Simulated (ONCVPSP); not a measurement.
**Pseudopotential generation for Zn: ONCV, PBE**

Do these settings give a usable potential? It is generated, then checked for transferability, scattering, ghosts and hardness.

The numbers are computed with ONCVPSP 4.0.1 (PBE, scalar-relativistic, spin-unpolarised reference atom).

**1. Starting point**

The settings as typed:

* element: zinc (Zn, Z = 30)
* type: optimised norm-conserving Vanderbilt (ONCV)
* frozen core: [Ar]
* valence charge: 12
* reference configuration: 3d10 4s2
* partial waves: 4s: rc 2.25 bohr, ncon 3, nbas 6, qcut 3.5 1/bohr, 1 projector; p scattering state at 0.26 Ha: rc 2.45 bohr, ncon 3, nbas 8, qcut 3.6 1/bohr, 1 projector; 3d: rc 0.75 bohr, ncon 4, nbas 8, qcut 13.3 1/bohr, 2 projectors, debl 1 Ha
* local potential: polynomial inside 0.55 bohr (lpopt 3, dvloc0 1 Ha)
* core correction: Teter function, fcfact 3, rcfact 1.7

The outer shells as boxes (Hund's rule for the drawing; the calculation is spin-unpolarised):

```
[Ar] core
3d [↑↓][↑↓][↑↓][↑↓][↑↓]
4s [↑↓]
```

The nodes and maxima of the atom's own shells, from an earlier all-electron run, set the scale for the radii.

All-electron outer shells of the reference configuration (PBE, scalar-relativistic, ld1.x):

```
shell  level (eV)  outermost node (bohr)  outermost maximum (bohr)
   3p      -83.40                   0.25                      0.59
   3d      -10.14                      –                      0.57
   4s       -5.98                   0.85                      2.09
   4p       -1.12                   0.92                      3.08
```

**2. Generation**

Zn.dat

```
# ATOM AND REFERENCE CONFIGURATION
# atsym  z   nc   nv     iexc    psfile
  Zn 30.00    5    2        4      upf
#
#   n    l    f
    1    0    2.00
    2    0    2.00
    2    1    6.00
    3    0    2.00
    3    1    6.00
    3    2   10.00
    4    0    2.00
#
# PSEUDOPOTENTIAL AND OPTIMIZATION
# lmax
    2
#
#   l,   rc,      ep,       ncon, nbas, qcut
    0    2.25    0.00    3    6    3.50
    1    2.45    0.26    3    8    3.60
    2    0.75    0.00    4    8   13.30
#
# LOCAL POTENTIAL
# lloc, lpopt,  rc(5),   dvloc0
    4    3    0.55    1.00
#
# VANDERBILT-KLEINMAN-BYLANDER PROJECTORs
# l, nproj, debl
    0    1    3.80
    1    1    1.40
    2    2    1.00
#
# MODEL CORE CHARGE
# icmod, fcfact, rcfact
    3    3.00    1.70
#
# LOG DERIVATIVE ANALYSIS
# epsh1, epsh2, depsh
   -2.00    5.00    0.02
#
# OUTPUT GRID
# rlmax, drl
    6.00    0.01
#
# TEST CONFIGURATIONS
# ncnf
    4
# nvcnf
#   n    l    f
    2
    3    2   10.00
    4    0    1.00
#
    2
    3    2   10.00
    4    0    0.00
#
    2
    3    2    9.00
    4    0    0.00
#
    3
    3    2    9.00
    4    0    2.00
    4    1    1.00
#
```

Started as:

```sh
oncvpsp.x < Zn.dat > Zn.out
```

Output in Zn.out (without the consistency checks and plot data):

```text
ONCVPSP  (Optimized Norm-Conservinng Vanderbilt PSeudopotential)
scalar-relativistic version 4.0.1

#   n    l    f        energy (Ha)
    1    0    2.00    -3.5006446E+02
    2    0    2.00    -4.2567923E+01
    2    1    6.00    -3.6897366E+01
    3    0    2.00    -4.7492011E+00
    3    1    6.00    -3.0649849E+00
    3    2   10.00    -3.7265387E-01
    4    0    2.00    -2.1971926E-01

Reference configufation results
  iterations    29
  all-electron total energy (Ha)   -1.79601874D+03

Begin loop to  construct optimized pseudo wave functions
and semi-local pseudopoentials for all angular momenta

Calculating optimized projector #   1

 for l=   0

    Fraction of norm inside rc  0.409505
    Optimizing pswf for qcut=   3.49 a_B^-1,  ecut=   6.11 Ha
    Residual kinetic energy error=  1.54D-04 Ha

    Energy error per electron        Cutoff
         Ha          eV             Ha
         0.01000     0.27211        2.89
         0.00100     0.02721        4.78
         0.00010     0.00272        7.78
         0.00001     0.00027       20.48

WARNING wellstate: moderately localized bound state found for n= 4 l=  1
WARNING scattering state with energy  0.05000000
WARNING will be used for the first projector

   Wellstate for l =  1  n =  4
     eigenvalue =   0.0500
     asymptotic potential =   0.5500
     half-point radius =  4.3943

Calculating optimized projector #   1

 for l=   1

    Fraction of norm inside rc  0.385145
    Optimizing pswf for qcut=   3.61 a_B^-1,  ecut=   6.51 Ha
    Residual kinetic energy error=  3.39D-05 Ha

    Energy error per electron        Cutoff
         Ha          eV             Ha
         0.01000     0.27211        1.23
         0.00100     0.02721        1.86
         0.00010     0.00272        5.33
         0.00001     0.00027       17.55

   Wellstate for l =  2  n =  4
     eigenvalue =   0.6273
     asymptotic potential =   1.1273
     half-point radius =  4.1009

Calculating optimized projector #   1

 for l=   2

    Fraction of norm inside rc  0.478614
    Optimizing pswf for qcut=  13.28 a_B^-1,  ecut=  88.12 Ha
    Residual kinetic energy error=  2.42D-02 Ha

    Energy error per electron        Cutoff
         Ha          eV             Ha
         0.01000     0.27211      138.11
         0.00100     0.02721      390.44
         0.00010     0.00272      451.81
         0.00001     0.00027      697.19

Calculating optimized projector #   2

 for l=   2

    Fraction of norm inside rc  0.046864
    Optimizing pswf for qcut=  13.28 a_B^-1,  ecut=  88.12 Ha
    Residual kinetic energy error=  2.86D-03 Ha

    Energy error per electron        Cutoff
         Ha          eV             Ha
         0.01000     0.27211       75.77
         0.00100     0.02721      101.17
         0.00010     0.00272      422.52
         0.00001     0.00027      559.72

Construct Vanderbilt / Kleinmman-Bylander projectors

B matrix Hermiticity error, ll=   2
   1   2    1.1278E-04

  Orthonormal projector coefficients -1.6352E+02 -9.0058E+00

Model core correction analysis
  based on d2Exc/dn_idn_j

d2excae - all-electron derivatives

   -2.747084D-02   -6.134413D-03
   -6.133193D-03   -3.284590D-02

d2excps - pseudofunction derivatives with no core correction

   -4.467859D-02   -6.824179D-03
   -6.822669D-03   -3.335342D-02

rms 2nd derivative error    8.621418E-03

rmatch, rhocmatch    0.8398   12.0181

Teter function model core charge with specified parameters

d2excps - pseudofunction derivatives with core correction

   -3.189118D-02   -5.718311D-03
   -5.717470D-03   -3.151862D-02

rms 2nd derivative error    2.326319E-03

Pseudoatom total energy  -63.425784

Diagnostic tests using Vanderbilt-Kleinman-Bylander pseudopotentials
  1 or more projectors used as specified by nproj input data

   l    rcore       rmatch      e in        delta e   norm test  slope test

   0   2.2535161   2.3219378  -0.2197193   0.0000141   1.0000118   1.0003150

   1   2.4503741   2.5247728   0.0500000   0.0000375   1.0000017   1.0000017

   2   0.7541022   0.7769984  -0.3726539   0.0000264   1.0001805   1.0001585
   2   0.7541022   0.7769984   0.6273461  -0.0000002   1.0004035   1.0004035

 Testing for bound ghosts
   n   l    E NL Schr. Eq   E Basis Diag.   E Cutoff

       0                      -13.387433     14.94  WARNING - GHOST(-)
   1   0       -0.219705       -0.216105     14.94

       1                       -3.798338     36.76  WARNING - GHOST(-)
   2   1       -0.041015       -0.021691     36.76

   3   2       -0.372627       -0.308335    604.58

 Testing for highly-localized positive-energy ghosts
       l    <radius>/rc     E Basis Diag.   E Cutoff

       2        0.286207      263.865884    604.58  WARNING - GHOST(+)

Test configuration 0

   n   l     f        eae           eps        diff
   1   0  2.0000 -350.06445616
   2   0  2.0000  -42.56792348
   2   1  6.0000  -36.89736575
   3   0  2.0000   -4.74920109
   3   1  6.0000   -3.06498485
   3   2 10.0000   -0.37265387   -0.37262747    2.64D-05
   4   0  2.0000   -0.21971926   -0.21970518    1.41D-05

    Total energies and differences
      AE_ref= -1.79601874D+03  AE_tst= -1.79601874D+03  dif=  0.00D+00
      PS_ref= -6.34257844D+01  PS_tst= -6.34257844D+01  dif= -5.68D-14
      PSP excitation error=  5.68D-14

Test configuration 1

   n   l     f        eae           eps        diff
   1   0  2.0000 -350.42135238
   2   0  2.0000  -42.91734076
   2   1  6.0000  -37.24740084
   3   0  2.0000   -5.10449800
   3   1  6.0000   -3.42081080
   3   2 10.0000   -0.72618666   -0.72531560    8.71D-04
   4   0  1.0000   -0.51441851   -0.51603465   -1.62D-03

    Total energies and differences
      AE_ref= -1.79601874D+03  AE_tst= -1.79565534D+03  dif=  3.63D-01
      PS_ref= -6.34257844D+01  PS_tst= -6.30617867D+01  dif=  3.64D-01
      PSP excitation error= -5.97D-04

Test configuration 2

   n   l     f        eae           eps        diff
   1   0  2.0000 -350.83756540
   2   0  2.0000  -43.32207430
   2   1  6.0000  -37.65307431
   3   0  2.0000   -5.51656336
   3   1  6.0000   -3.83325218
   3   2 10.0000   -1.13393886   -1.13621312   -2.27D-03

    Total energies and differences
      AE_ref= -1.79601874D+03  AE_tst= -1.79497759D+03  dif=  1.04D+00
      PS_ref= -6.34257844D+01  PS_tst= -6.23796085D+01  dif=  1.05D+00
      PSP excitation error= -5.02D-03

Test configuration 3

   n   l     f        eae           eps        diff
   1   0  2.0000 -351.62881192
   2   0  2.0000  -44.13272502
   2   1  6.0000  -38.46184034
   3   0  2.0000   -6.28704514
   3   1  6.0000   -4.59603184
   3   2  9.0000   -1.86385530   -1.88275584   -1.89D-02

    Total energies and differences
      AE_ref= -1.79601874D+03  AE_tst= -1.79348800D+03  dif=  2.53D+00
      PS_ref= -6.34257844D+01  PS_tst= -6.08804423D+01  dif=  2.55D+00
      PSP excitation error= -1.46D-02

Test configuration 4

   n   l     f        eae           eps        diff
   1   0  2.0000 -350.40208064
   2   0  2.0000  -42.93191307
   2   1  6.0000  -37.25876003
   3   0  2.0000   -5.07997415
   3   1  6.0000   -3.38930917
   3   2  9.0000   -0.66871581   -0.67851008   -9.79D-03
   4   0  2.0000   -0.31815864   -0.31765159    5.07D-04
   4   1  1.0000   -0.09535831   -0.09399405    1.36D-03

    Total energies and differences
      AE_ref= -1.79601874D+03  AE_tst= -1.79556879D+03  dif=  4.50D-01
      PS_ref= -6.34257844D+01  PS_tst= -6.29711281D+01  dif=  4.55D-01
      PSP excitation error= -4.70D-03
```

It took 2.5 s on 1 thread, shared host.

The projector energies used in the p channel were 0.050 Ha; the program set a typed value aside.

Partial waves on a coarse radial grid (AE all-electron, PS pseudo):

| r (bohr) | 4s AE | 4s PS |
| --- | --- | --- |
| 0.123 | 0.1493 | 0.0207 |
| 0.245 | 0.0505 | 0.0435 |
| 0.368 | -0.1807 | 0.0710 |
| 0.490 | -0.2759 | 0.1041 |
| 0.613 | -0.2378 | 0.1439 |
| 0.735 | -0.1259 | 0.1898 |
| 0.858 | 0.0137 | 0.2415 |
| 0.980 | 0.1515 | 0.2969 |
| 1.103 | 0.2765 | 0.3550 |
| 1.225 | 0.3815 | 0.4129 |
| 1.348 | 0.4674 | 0.4693 |
| 1.470 | 0.5339 | 0.5212 |
| 1.593 | 0.5841 | 0.5674 |
| 1.715 | 0.6194 | 0.6051 |
| 1.838 | 0.6426 | 0.6335 |
| 1.960 | 0.6553 | 0.6512 |
| 2.083 | 0.6596 | 0.6586 |
| 2.205 | 0.6568 | 0.6567 |
| 2.328 | 0.6482 | 0.6482 |
| 2.450 | 0.6353 | 0.6352 |
| 2.573 | 0.6186 | 0.6185 |
| 2.695 | 0.5993 | 0.5993 |
| 2.818 | 0.5777 | 0.5777 |
| 2.940 | 0.5550 | 0.5550 |
| 3.063 | 0.5311 | 0.5311 |
| 3.185 | 0.5068 | 0.5068 |

Densities times 4π (e/bohr³); a dash where the program caps the true core:

| r (bohr) | pseudo valence | true core | model core |
| --- | --- | --- | --- |
| 0.123 | 2.58 | – | 35.22 |
| 0.368 | 53.67 | 84.5 | 29.19 |
| 0.613 | 30.36 | 36.11 | 19.91 |
| 0.858 | 11.12 | 10.88 | 11.01 |
| 1.103 | 4.512 | 2.646 | 4.794 |
| 1.348 | 2.031 | 0.6128 | 1.56 |
| 1.593 | 1.042 | 0.1421 | 0.3414 |
| 1.838 | 0.6033 | 0.03353 | 0.03808 |
| 2.083 | 0.3771 | 0.008066 | 0.0003919 |
| 2.328 | 0.2439 | 0.001979 | 0.0007183 |
| 2.573 | 0.1614 | 0.0004932 | 0.000347 |
| 2.818 | 0.1082 | 0.0001248 | 3.726e-06 |
| 3.063 | 0.07308 | 3.196e-05 | 3.152e-05 |

**3. The configuration tests of the same run**

Excitation and ionisation energies from 3d10 4s2, with the error of the potential.

| valence configuration | charge | ΔE all-electron (eV) | error AE − PS (meV) |
| --- | --- | --- | --- |
| 3d10 4s1 | +1 | 9.889 | -16 |
| 3d10 4s0 | +2 | 28.331 | -137 |
| 3d9 4s0 | +3 | 68.865 | -397 |
| 3d9 4s2 4p1 | 0 | 12.244 | -128 |

**4. Logarithmic derivatives**

Taken from the files of the generation run. The phase is arctan(r·R′/R) of the radial function R, unwrapped, with energies in Ha. A pole is an energy at which the radial function vanishes at the test radius. The pseudo phase is shifted by a multiple of π to meet the all-electron one at the reference energy. Levels narrower than the energy grid can be missing from the poles. The last column is the largest difference on the grid between −0.5 and +0.5 Ha.

```tsv
channel	radius (bohr)	reference (Ha)	poles AE	poles PS	window around the reference with phases within 0.05 rad (Ha)	largest difference near zero (rad)
s	2.28	-0.22	0.93	0.79, 2.60	below 1.0	0.010
p	2.48	0.05	1.17	1.11, 4.29	below 1.6	0.005
d	0.76	-0.37	4.87	4.87	the whole range	0.000
```

Phases (rad) along the scan:

| E (Ha) | s AE | s PS | d AE | d PS |
| --- | --- | --- | --- | --- |
| -1.98 | 1.228 | 1.225 | -0.423 | -0.423 |
| -1.62 | 1.156 | 1.151 | -0.575 | -0.575 |
| -1.26 | 1.026 | 1.020 | -0.712 | -0.712 |
| -0.90 | 0.735 | 0.725 | -0.833 | -0.833 |
| -0.54 | -0.063 | -0.071 | -0.937 | -0.937 |
| -0.18 | -0.965 | -0.965 | -1.026 | -1.026 |
| 0.18 | -1.315 | -1.320 | -1.103 | -1.103 |
| 0.54 | -1.470 | -1.486 | -1.169 | -1.169 |
| 0.90 | -1.565 | -1.605 | -1.226 | -1.226 |
| 1.26 | -1.639 | -1.764 | -1.276 | -1.276 |
| 1.62 | -1.715 | -2.695 | -1.320 | -1.320 |
| 1.98 | -1.813 | -4.463 | -1.359 | -1.359 |
| 2.34 | -1.984 | -4.648 | -1.394 | -1.394 |
| 2.70 | -2.426 | -4.732 | -1.425 | -1.425 |
| 3.06 | -3.557 | -4.798 | -1.454 | -1.454 |
| 3.42 | -4.203 | -4.873 | -1.480 | -1.480 |
| 3.78 | -4.418 | -4.986 | -1.505 | -1.505 |
| 4.14 | -4.519 | -5.232 | -1.528 | -1.528 |
| 4.50 | -4.579 | -6.069 | -1.550 | -1.550 |
| 4.86 | -4.620 | -7.176 | -1.570 | -1.570 |

**5. Plane-wave cutoff and ghosts**

Read off the output, the cutoffs (Ha) at which the residual kinetic energy of the hardest occupied pseudo-wave falls to 1 and 0.1 mHa per electron: 390 Ha and 452 Ha.

The program's own ghost test: GHOST(-) flagged for s at -364.3 eV, p at -103.4 eV; GHOST(+) flagged for d at 7180.2 eV.

Cutoff (Ha) at which the first wave of each channel reaches a given error (Ha per electron):

| error | s | p | d |
| --- | --- | --- | --- |
| 1.0e-02 | 2.9 | 1.2 | 138.1 |
| 3.2e-03 | 3.9 | 1.5 | 331.1 |
| 1.0e-03 | 4.8 | 1.9 | 390.4 |
| 3.2e-04 | 5.6 | 3.9 | 421.5 |
| 1.0e-04 | 7.8 | 5.3 | 451.8 |
| 3.2e-05 | 16.0 | 7.1 | 558.3 |
| 1.0e-05 | 20.5 | 17.6 | 697.2 |

**6. Outcome**

```
                                                quantity                             value
  cutoffs for 1 and 0.1 mHa per electron, occupied waves                 390 Ha and 452 Ha
                                            bound ghosts  s at -364.29 eV, p at -103.36 eV
                                          GHOST(+) flags                      d at 7180 eV
                            largest test error (AE − PS)             -397 meV, for 3d9 4s0
largest phase difference near zero energy, channels read                         0.010 rad
 rms error of d²Exc/dn², without and with the model core                 8.62 and 2.33 mHa
                 projector energies reset by the program                       p: 0.050 Ha
```

What this shows: It has a bound ghost (s, p), a state that the atom doesn't have, and that rules the file out. By total energies transferability is poor: the largest error is 397 meV on 68.9 eV, for 3d9 4s0. That test lies far up in energy; among those under 40 eV, nearer to bonding, the largest error is 137 meV. It counts as very hard, with 390 Ha needed at the looser tolerance. At the looser tolerance the 3d wave is the slowest; 4s needs 5 Ha. Near zero energy the phases of the channels with partial waves agree within 0.010 rad. The program also flags highly localised states, GHOST(+) (d). These are tests on the free atom; a crystal test is still owed.
